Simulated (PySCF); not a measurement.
# C2H6Te2: the cost of one run

Programs: PySCF 2.14.0, with routines of our own; each step states its level. All values are computed. Atoms count from 0.

### Step 1. The system as given

10 atoms, charge 0, multiplicity 1; geometry from: GFN2-xTB.

### Step 2. Optimising the geometry at PBE0-D3(BJ)/def2-SVP

The job: settings as JSON, then the geometry in Å.

```
{"job": {"xc": "PBE0", "basis": "def2-SVP", "d3": "d3bj", "grid": 1, "maxiter": 30, "shake": 0.01, "kind": "geom"}, "charge": 0, "multiplicity": 1}
C      2.190080     0.017020     0.116970
Te     0.900230    -1.705370    -0.141520
Te    -1.262490    -0.675700     1.114560
C     -2.097130     0.225300    -0.642930
H      3.142570    -0.202740    -0.297640
H      1.758390     0.893550    -0.427790
H      2.273390     0.290510     1.161670
H     -2.265160    -0.519000    -1.412190
H     -1.500580     1.019580    -1.002950
H     -3.088860     0.635910    -0.342080
```

Command:

```bash
$ OMP_NUM_THREADS=1 python heavy_run.py task.json out
```

One launch serves the whole session: the jobs run in the order shown.

**Question.** How long does this first job take on 1 thread of Intel Xeon 6975P-C, shared host, and how much memory does it need?

About 24 s, with a peak of 0.46 GiB.
